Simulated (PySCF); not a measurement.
# Cr2(OH)6: magnetic exchange, part 2 of 2

PySCF 2.14.0. Atoms count from 0. The steps go on from the part before.

### Step 5. Magnetic exchange: BHandHLYP/STO-3G in acetonitrile

Job settings and geometry (Å):

```
{"job": {"kind": "bs", "xc": "BHandHLYP", "basis": "STO-3G", "grid": 1, "rks": false, "solvent": "acetonitrile", "x2c": false}, "charge": 0, "high_spin_multiplicity": 7, "spin_sites": [[[0], 3], [[4], 3]]}
Cr     0.446970     1.244990     0.426630
O      2.033760     2.008350     0.143210
O      0.022070     1.997600     1.980650
O     -1.348650     0.236960     0.483340
Cr    -0.410510    -1.286800    -0.497780
O      0.543800    -2.404430    -1.510830
O     -1.453150    -2.465360     0.335630
O      0.475230     0.292450    -1.277710
H      2.368580     2.777670    -0.319790
H     -0.350220     2.836650     2.257930
H     -1.661800     0.039390     1.371050
H      1.270410    -2.998430    -1.315340
H     -2.274060    -2.899730     0.095310
H      0.337570     0.620700    -2.172300
```

Method: BHandHLYP/STO-3G high-spin and broken-symmetry single points, IEF-PCM acetonitrile.

Output:

```text
high-spin state, multiplicity 7
final grid: 60816 points
cycle   1  E = -2515.0367761555  dE = -1.095e+00  |g| = 7.408e-01  |ddm| = 3.724e+00
cycle   2  E = -2515.4769595183  dE = -4.402e-01  |g| = 2.805e-01  |ddm| = 1.592e+00
cycle   3  E = -2515.5193378889  dE = -4.238e-02  |g| = 1.374e-01  |ddm| = 5.092e-01
cycle   4  E = -2515.5323359030  dE = -1.300e-02  |g| = 3.878e-02  |ddm| = 1.989e-01
cycle   5  E = -2515.5354990169  dE = -3.163e-03  |g| = 2.200e-02  |ddm| = 1.127e-01
cycle   6  E = -2515.5371040647  dE = -1.605e-03  |g| = 1.689e-02  |ddm| = 7.165e-02
cycle   7  E = -2515.5402095390  dE = -3.105e-03  |g| = 1.249e-02  |ddm| = 1.770e-01
cycle   8  E = -2515.5420021954  dE = -1.793e-03  |g| = 1.038e-02  |ddm| = 1.324e-01
cycle   9  E = -2515.5434662352  dE = -1.464e-03  |g| = 8.174e-03  |ddm| = 1.361e-01
cycle  10  E = -2515.5447244376  dE = -1.258e-03  |g| = 5.723e-03  |ddm| = 1.581e-01
[... 15 cycles left out ...]
cycle  26  E = -2515.5458673229  dE =  1.764e-05  |g| = 9.496e-04  |ddm| = 1.404e-02
cycle  27  E = -2515.5458502511  dE =  1.707e-05  |g| = 8.900e-04  |ddm| = 1.532e-02
cycle  28  E = -2515.5458378735  dE =  1.238e-05  |g| = 8.340e-04  |ddm| = 1.374e-02
cycle  29  E = -2515.5458295155  dE =  8.358e-06  |g| = 7.640e-04  |ddm| = 1.199e-02
cycle  30  E = -2515.5458237777  dE =  5.738e-06  |g| = 6.869e-04  |ddm| = 1.422e-02
cycle  31  E = -2515.5458215061  dE =  2.272e-06  |g| = 5.880e-04  |ddm| = 1.256e-02
cycle  32  E = -2515.5458205324  dE =  9.738e-07  |g| = 5.044e-04  |ddm| = 1.351e-02
cycle  33  E = -2515.5458215283  dE = -9.960e-07  |g| = 4.563e-04  |ddm| = 6.916e-03
cycle  34  E = -2515.5458227974  dE = -1.269e-06  |g| = 4.031e-04  |ddm| = 8.328e-03
cycle  35  E = -2515.5458248803  dE = -2.083e-06  |g| = 3.818e-04  |ddm| = 6.111e-03
SCF not converged, last energy = -2515.5458248803
restart with level shift 0.3
final grid: 60816 points
cycle   1  E = -2515.1230335605  dE = -1.181e+00  |g| = 6.656e-01  |ddm| = 3.654e+00
cycle   2  E = -2515.4922499770  dE = -3.692e-01  |g| = 1.535e-01  |ddm| = 1.041e+00
cycle   3  E = -2515.5178183401  dE = -2.557e-02  |g| = 7.160e-02  |ddm| = 2.666e-01
cycle   4  E = -2515.5249039250  dE = -7.086e-03  |g| = 3.643e-02  |ddm| = 1.279e-01
cycle   5  E = -2515.5285471801  dE = -3.643e-03  |g| = 2.718e-02  |ddm| = 9.343e-02
cycle   6  E = -2515.5314774737  dE = -2.930e-03  |g| = 2.213e-02  |ddm| = 9.525e-02
cycle   7  E = -2515.5340006205  dE = -2.523e-03  |g| = 1.810e-02  |ddm| = 9.904e-02
cycle   8  E = -2515.5364122343  dE = -2.412e-03  |g| = 1.548e-02  |ddm| = 1.134e-01
cycle   9  E = -2515.5381603413  dE = -1.748e-03  |g| = 1.375e-02  |ddm| = 9.544e-02
cycle  10  E = -2515.5401285684  dE = -1.968e-03  |g| = 1.229e-02  |ddm| = 1.229e-01
...
cycle  60  E = -2515.5459069815  dE = -5.720e-06  |g| = 1.596e-03  |ddm| = 4.547e-03
cycle  61  E = -2515.5459094896  dE = -2.508e-06  |g| = 1.599e-03  |ddm| = 1.630e-03
cycle  62  E = -2515.5459114985  dE = -2.009e-06  |g| = 1.610e-03  |ddm| = 5.085e-03
cycle  63  E = -2515.5459162796  dE = -4.781e-06  |g| = 1.614e-03  |ddm| = 2.298e-03
cycle  64  E = -2515.5459185401  dE = -2.260e-06  |g| = 1.633e-03  |ddm| = 1.963e-03
cycle  65  E = -2515.5459177154  dE =  8.247e-07  |g| = 1.642e-03  |ddm| = 2.441e-03
cycle  66  E = -2515.5459161453  dE =  1.570e-06  |g| = 1.637e-03  |ddm| = 6.764e-03
cycle  67  E = -2515.5459152219  dE =  9.235e-07  |g| = 1.622e-03  |ddm| = 4.736e-03
cycle  68  E = -2515.5459120606  dE =  3.161e-06  |g| = 1.609e-03  |ddm| = 2.139e-03
cycle  69  E = -2515.5459116690  dE =  3.916e-07  |g| = 1.600e-03  |ddm| = 6.339e-04
cycle  70  E = -2515.5459124226  dE = -7.536e-07  |g| = 1.601e-03  |ddm| = 1.942e-03
SCF not converged, last energy = -2515.5459124226

broken-symmetry state, M_S = 0, start: spins of the second site flipped
final grid: 60816 points
cycle   1  E = -2515.5458566625  dE = -5.934e-03  |g| = 2.079e-02  |ddm| = 1.470e-01
cycle   2  E = -2515.5469775913  dE = -1.121e-03  |g| = 1.092e-02  |ddm| = 6.124e-02
cycle   3  E = -2515.5474336396  dE = -4.560e-04  |g| = 7.419e-03  |ddm| = 5.849e-02
cycle   4  E = -2515.5475134788  dE = -7.984e-05  |g| = 3.565e-03  |ddm| = 1.480e-02
cycle   5  E = -2515.5476053620  dE = -9.188e-05  |g| = 3.643e-03  |ddm| = 2.049e-02
cycle   6  E = -2515.5476040117  dE =  1.350e-06  |g| = 3.640e-03  |ddm| = 2.911e-04
cycle   7  E = -2515.5473157353  dE =  2.883e-04  |g| = 2.486e-03  |ddm| = 7.713e-02
cycle   8  E = -2515.5471728400  dE =  1.429e-04  |g| = 1.514e-03  |ddm| = 7.897e-02
cycle   9  E = -2515.5471697725  dE =  3.067e-06  |g| = 1.271e-03  |ddm| = 1.416e-02
cycle  10  E = -2515.5471773657  dE = -7.593e-06  |g| = 1.226e-03  |ddm| = 8.562e-03
[... 15 cycles left out ...]
cycle  26  E = -2515.5470917496  dE = -8.887e-07  |g| = 5.263e-04  |ddm| = 1.538e-03
cycle  27  E = -2515.5470916975  dE =  5.202e-08  |g| = 5.260e-04  |ddm| = 8.601e-05
cycle  28  E = -2515.5470912384  dE =  4.592e-07  |g| = 5.203e-04  |ddm| = 1.285e-03
cycle  29  E = -2515.5470923078  dE = -1.069e-06  |g| = 4.948e-04  |ddm| = 3.331e-03
cycle  30  E = -2515.5470941813  dE = -1.873e-06  |g| = 3.966e-04  |ddm| = 1.396e-02
cycle  31  E = -2515.5470945727  dE = -3.915e-07  |g| = 3.247e-04  |ddm| = 9.890e-03
cycle  32  E = -2515.5470945959  dE = -2.321e-08  |g| = 2.872e-04  |ddm| = 6.730e-03
cycle  33  E = -2515.5470946058  dE = -9.896e-09  |g| = 2.333e-04  |ddm| = 4.970e-03
cycle  34  E = -2515.5470945744  dE =  3.141e-08  |g| = 2.002e-04  |ddm| = 4.767e-03
cycle  35  E = -2515.5470946653  dE = -9.086e-08  |g| = 1.842e-04  |ddm| = 1.513e-03
SCF not converged, last energy = -2515.5470946653
restart with level shift 0.3
final grid: 60816 points
cycle   1  E = -2515.5443204573  dE = -4.398e-03  |g| = 2.949e-02  |ddm| = 9.218e-02
cycle   2  E = -2515.5459807951  dE = -1.660e-03  |g| = 1.904e-02  |ddm| = 5.626e-02
cycle   3  E = -2515.5470373848  dE = -1.057e-03  |g| = 9.368e-03  |ddm| = 6.086e-02
cycle   4  E = -2515.5473344101  dE = -2.970e-04  |g| = 5.415e-03  |ddm| = 3.360e-02
cycle   5  E = -2515.5474343377  dE = -9.993e-05  |g| = 3.831e-03  |ddm| = 1.785e-02
cycle   6  E = -2515.5475078476  dE = -7.351e-05  |g| = 3.350e-03  |ddm| = 1.593e-02
cycle   7  E = -2515.5475474083  dE = -3.956e-05  |g| = 3.330e-03  |ddm| = 9.164e-03
cycle   8  E = -2515.5475394053  dE =  8.003e-06  |g| = 3.352e-03  |ddm| = 2.717e-03
cycle   9  E = -2515.5474843973  dE =  5.501e-05  |g| = 3.324e-03  |ddm| = 1.298e-02
cycle  10  E = -2515.5474151219  dE =  6.928e-05  |g| = 3.223e-03  |ddm| = 1.779e-02
...
cycle  60  E = -2515.5470972807  dE =  6.970e-07  |g| = 3.016e-04  |ddm| = 2.115e-03
cycle  61  E = -2515.5470970355  dE =  2.452e-07  |g| = 2.861e-04  |ddm| = 8.338e-04
cycle  62  E = -2515.5470967404  dE =  2.951e-07  |g| = 2.823e-04  |ddm| = 9.231e-04
cycle  63  E = -2515.5470963173  dE =  4.232e-07  |g| = 2.847e-04  |ddm| = 1.331e-03
cycle  64  E = -2515.5470958978  dE =  4.195e-07  |g| = 2.847e-04  |ddm| = 1.458e-03
cycle  65  E = -2515.5470959952  dE = -9.744e-08  |g| = 2.710e-04  |ddm| = 5.150e-04
cycle  66  E = -2515.5470959003  dE =  9.492e-08  |g| = 2.748e-04  |ddm| = 6.694e-04
cycle  67  E = -2515.5470956797  dE =  2.206e-07  |g| = 2.770e-04  |ddm| = 6.388e-04
cycle  68  E = -2515.5470955905  dE =  8.917e-08  |g| = 2.740e-04  |ddm| = 4.804e-04
cycle  69  E = -2515.5470956510  dE = -6.047e-08  |g| = 2.693e-04  |ddm| = 1.910e-04
cycle  70  E = -2515.5470957166  dE = -6.561e-08  |g| = 2.711e-04  |ddm| = 8.979e-04
SCF not converged, last energy = -2515.5470957166

<S^2> high spin = 12.0403, broken symmetry = 3.0305
E(HS) - E(BS) = 259.70 cm-1
J_noodleman = -28.86 cm-1
J_unprojected = -21.64 cm-1
J_yamaguchi = -28.82 cm-1
```

Wall time 73 s (1 thread of Arm Neoverse V1, shared host); peak memory 0.7 GiB.

Diagnosis: the SCF of the high-spin and the broken-symmetry state did not converge, so J is no result here.

### Step 6. The levels compared

J for H = −2J S1·S2; the gap is low spin less high spin (projected; unprojected where the broken-symmetry state collapsed; or NEVPT2):

```csv
step,level,geometry,J (cm⁻¹),gap (kcal/mol),time
2,PBE0/def2-SVP H:def2-SV(P),one,-63,-2.2,43 s
3,"CASSCF and SC-NEVPT2/def2-SVP H:def2-SV(P) (6,6)",one,-25,–,30 s
```

CASSCF times leave out a start SCF that an earlier step had already made.

### Step 7. Summary of results

The summary covers parts 1 to 2.

```
                                                          quantity                                                                                            value
                J (Yamaguchi) (step 2, PBE0/def2-SVP H:def2-SV(P))                                                                                         -63 cm⁻¹
low less high spin, projected (step 2, PBE0/def2-SVP H:def2-SV(P))                                                                                    -2.2 kcal/mol
                                                                 J  -63 (PBE0/def2-SVP H:def2-SV(P)) to -25 cm⁻¹ (CASSCF and SC-NEVPT2/def2-SVP H:def2-SV(P) (6,6))
                                                              runs                                                               2 failed, 0 ended on unsound input
```

**Reading.** The geometry comes from tight binding, which is rough for metal atoms, and these values hang on it. The levels with a meaningful J put the low-spin state lower (antiferromagnetic coupling), from -63 to -25 cm⁻¹.
